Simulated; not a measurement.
# GaH3F− (SMILES [F][GaH3-]) at 6 levels

We compute a comparison of 6 runs (UHF/STO-3G, B3LYP/STO-3G, BHLYP/STO-3G, CAM-B3LYP/STO-3G, UPBE0/STO-3G, CCSDT/STO-3G) of GaH3F−. 

The results are computed with an electronic-structure code.

27 further runs of the same task are left out: 26 that didn't finish, 1 set aside as unsound or not needed.

### Step 1. The molecule

GaH3F− has 5 atoms, charge -1, and is taken as a singlet. SMILES: `[F][GaH3-]`. The Ga2–F1 distance was set to 2.226 Å, away from the relaxed value.

Bond lengths: Ga2–H3 1.554 Å, Ga2–H4 1.555 Å, Ga2–H5 1.553 Å. Angles: H3–Ga2–H4 112.4°, H3–Ga2–H5 112.1°, H4–Ga2–H5 112.7°.

### Step 2. The energy at UHF/STO-3G (run 1)

input.yaml

```yaml
crystal:
  periodic: [false, false, false]
  atoms:
    - symbol: F
      position_ang: [-0.633034, -0.626596, 1.937414]
    - symbol: Ga
      position_ang: [0.029420, 0.026920, -0.084310]
    - symbol: H
      position_ang: [-0.873870, 1.229730, -0.473840]
    - symbol: H
      position_ang: [-0.177300, -1.196140, -1.021500]
    - symbol: H
      position_ang: [1.522310, 0.435400, 0.046550]
basis:
  gaussian:
    orbitals: STO-3G
total_charge: -1
magnetization:
  spin_polarized: true
hamiltonian:
  xc: hf
accuracy: high
```

Command:

```sh
$ dft run input.yaml --threads 1 --pin off --max-ram 2610MiB --events-out events.jsonl --progress --plain --runs-dir runs
```

What it wrote:

```text
Warning: RAYON_NUM_THREADS=1 ignored (pool sized by the plan → 1); use --threads N
Functional definition: HF
  name "HF"
  exchange = exact_x
  correlation = 0
377 factors; integrals over basis functions are off by at most 2.5e-8 eV
mean field evaluation 1: about -54434.9495 eV, gradient 8.5e0 eV
mean field evaluation 2: about -54434.9720 eV, gradient 8.5e0 eV
mean field evaluation 4: about -54436.1575 eV, gradient 8.0e-1 eV
mean field evaluation 8: about -54436.1682 eV, gradient 1.6e-2 eV
mean field evaluation 16: about -54436.1752 eV, gradient 1.5e-1 eV
mean field evaluation 32: about -54436.0999 eV, gradient 1.0e0 eV
mean field evaluation 64: about -54437.3539 eV, gradient 7.7e-2 eV
mean field evaluation 96: about -54437.3138 eV, gradient 1.6e-1 eV
mean field evaluation 128: about -54437.1978 eV, gradient 1.8e-1 eV
mean field evaluation 160: about -54434.4840 eV, gradient 1.9e0 eV
mean field evaluation 192: about -54437.1849 eV, gradient 1.6e-1 eV
mean field evaluation 224: about -54437.3464 eV, gradient 1.2e-1 eV
mean field evaluation 256: about -54437.3466 eV, gradient 1.5e-2 eV
mean field evaluation 288: about -54436.1371 eV, gradient 1.1e-2 eV
mean field -54437.35332317 eV, -2000.5358356630 hartree, gradient 1.6e-8 eV, S^2 1.001615; 6 other end points of the search recorded, 0 dependent functions left out
reference -54437.35332317 eV, -2000.5358356630 hartree; 22, 22 occupied and 4, 4 virtual orbitals, 377 factors
Total energy: -54437.35332317 eV, -2000.5358356630 hartree
```

It took 0.82 s on 1 thread of Arm Neoverse V2, shared host.

### Step 3. A single-point energy at B3LYP/STO-3G (run 2)

job.yaml

```yaml
crystal:
  periodic: [false, false, false]
  atoms:
    - {symbol: F, position_ang: [-0.633034, -0.626596, 1.937414]}
    - {symbol: Ga, position_ang: [0.029420, 0.026920, -0.084310]}
    - {symbol: H, position_ang: [-0.873870, 1.229730, -0.473840]}
    - {symbol: H, position_ang: [-0.177300, -1.196140, -1.021500]}
    - {symbol: H, position_ang: [1.522310, 0.435400, 0.046550]}
basis:
  gaussian: {orbitals: STO-3G}
total_charge: -1
hamiltonian: {xc: {name: B3LYP}}
accuracy: high
```

Command:

```sh
$ dft run job.yaml --threads 1 --pin off --max-ram 2610MiB --events-out events.jsonl --progress --plain --runs-dir runs
```

What it wrote:

```text
Warning: RAYON_NUM_THREADS=1 ignored (pool sized by the plan → 1); use --threads N
Functional definition: B3LYP
  name "B3LYP"
  parameter a0 = 0.2
  parameter ax = 0.72
  parameter ac = 0.81
  exchange = (1 - a0 - ax)*slater_x + ax*b88_x + a0*exact_x
  correlation = (1 - ac)*vwn_rpa_c + ac*lyp_c
377 factors; integrals over basis functions are off by at most 2.5e-8 eV
mean field evaluation 1: about -53939.2017 eV, gradient 3.5e2 eV
mean field evaluation 2: about -54140.7363 eV, gradient 8.7e1 eV
mean field evaluation 4: about -54002.3171 eV, gradient 3.9e2 eV
mean field evaluation 8: about -53993.0193 eV, gradient 4.0e2 eV
mean field evaluation 16: about -54484.5414 eV, gradient 1.9e-1 eV
mean field -54484.54159757 eV, -2002.2699727618 hartree, gradient 4.8e-8 eV, S^2 0.000000; 0 other end points of the search recorded, 0 dependent functions left out
reference -54484.54162357 eV, -2002.2699737174 hartree; 22, 22 occupied and 4, 4 virtual orbitals, 377 factors
Total energy: -54484.54162357 eV, -2002.2699737174 hartree
```

Run time: 1.4 s. Hardware: 1 thread of Arm Neoverse V2, shared host; peak memory 0.092 GiB.

Runs 3 to 4 aren't shown in full; the table further down has their settings and results.

### Step 4. The energy at UPBE0/STO-3G (run 5)

run.yaml

```yaml
crystal:
  periodic: [false, false, false]
  atoms:
    - {symbol: F, position_ang: [-0.633034, -0.626596, 1.937414]}
    - {symbol: Ga, position_ang: [0.029420, 0.026920, -0.084310]}
    - {symbol: H, position_ang: [-0.873870, 1.229730, -0.473840]}
    - {symbol: H, position_ang: [-0.177300, -1.196140, -1.021500]}
    - {symbol: H, position_ang: [1.522310, 0.435400, 0.046550]}
basis:
  gaussian:
    orbitals: STO-3G
accuracy: high
total_charge: -1
magnetization:
  spin_polarized: true
  initial_magnetization: 0
hamiltonian:
  xc: {name: PBE0}
```

Command:

```sh
$ dft run run.yaml --threads 1 --pin off --max-ram 2610MiB --events-out events.jsonl --progress --plain --runs-dir runs
```

What it wrote:

```text
Warning: RAYON_NUM_THREADS=1 ignored (pool sized by the plan → 1); use --threads N
Functional definition: PBE0
  name "PBE0"
  parameter a = 0.25
  parameter kappa = 0.804
  parameter beta = 0.06672455060314922
  exchange = (1 - a)*pbe_x(kappa = kappa, mu = beta*pi^2/3) + a*exact_x
  correlation = pbe_c(beta = beta)
377 factors; integrals over basis functions are off by at most 2.5e-8 eV
mean field evaluation 1: about -53980.2689 eV, gradient 2.8e2 eV
mean field evaluation 2: about -54135.2852 eV, gradient 6.4e1 eV
mean field evaluation 4: about -54263.6865 eV, gradient 2.1e2 eV
mean field evaluation 8: about -54427.7216 eV, gradient 5.1e1 eV
mean field evaluation 16: about -54476.6901 eV, gradient 1.1e-1 eV
mean field evaluation 32: about -54473.3792 eV, gradient 2.2e1 eV
mean field -54476.69035763 eV, -2001.9814450160 hartree, gradient 2.1e-8 eV, S^2 0.000000; 3 other end points of the search recorded, 0 dependent functions left out
reference -54476.69035896 eV, -2001.9814450647 hartree; 22, 22 occupied and 4, 4 virtual orbitals, 377 factors
Total energy: -54476.69035896 eV, -2001.9814450647 hartree
```

Wall time 3 s (1 thread of Arm Neoverse V2, shared host); peak memory 0.14 GiB.

### Step 5. The energy at CCSDT/STO-3G (run 6)

molecule.yaml

```yaml
crystal:
  periodic: [false, false, false]
  atoms:
    - {symbol: F, position_ang: [-0.633034, -0.626596, 1.937414]}
    - {symbol: Ga, position_ang: [0.029420, 0.026920, -0.084310]}
    - {symbol: H, position_ang: [-0.873870, 1.229730, -0.473840]}
    - {symbol: H, position_ang: [-0.177300, -1.196140, -1.021500]}
    - {symbol: H, position_ang: [1.522310, 0.435400, 0.046550]}
basis:
  gaussian:
    orbitals: STO-3G
total_charge: -1
correlation:
  method: ccsdt
  frozen_orbitals: {F: 1, Ga: 9, H: 0}
accuracy: high
scf:
  omitted_lower_state_checks: [cluster_reference, increment]
```

Command:

```sh
$ dft run molecule.yaml --threads 1 --pin off --max-ram 2610MiB --events-out events.jsonl --progress --plain --runs-dir runs
```

What it wrote:

```text
Warning: RAYON_NUM_THREADS=1 ignored (pool sized by the plan → 1); use --threads N
[... 11 lines left out ...]
10 core orbitals not correlated: weight in the atoms' cores, before any rotation towards them, 1.000 or more for the frozen orbitals, at most 0.000 for the correlated occupied ones
[... 64 lines left out ...]
Total energy: -54439.26355197 eV, -2000.6060352767 hartree
Checks for a lower state left out: cluster_reference, increment
```

Wall time 0.76 s (1 thread of Arm Neoverse V2, shared host).

### Step 6. All runs side by side

```
run             level  frozen core orbitals   energy (Eh)  wall time
  1        UHF/STO-3G                     –  -2000.535836     0.82 s
  2      B3LYP/STO-3G                     –  -2002.269974      1.4 s
  3      BHLYP/STO-3G                     –  -2002.274020      1.2 s
  4  CAM-B3LYP/STO-3G                     –  -2002.277197      1.5 s
  5      UPBE0/STO-3G                     –  -2001.981445        3 s
  6      CCSDT/STO-3G                    10  -2000.606035     0.76 s
```

### Step 7. Outcome

| quantity | value |
| --- | --- |
| run 6: total energy | -2000.60604 Eh |
| run 6: correlation energy (10 core orbitals frozen) | -113.8 mEh |
| run 6: T1 diagnostic | 0.033 |

Totals of different functionals can't be ranked against each other. In run 6 the log says that unrestricted orbitals would lower the reference, so the values rest on an unstable closed-shell determinant (other closed-shell runs at this shape may share the fault). In runs 1, 2, 3, 4, 5, 6 the basis is minimal, so the values are rough. Spin contamination of the reference: run 1 ⟨S²⟩ = 1.00. Where it is this large, the reference is a mixture of spin states, and values that rest on it are in doubt. All runs together took 8.7 s, the longest 3 s.
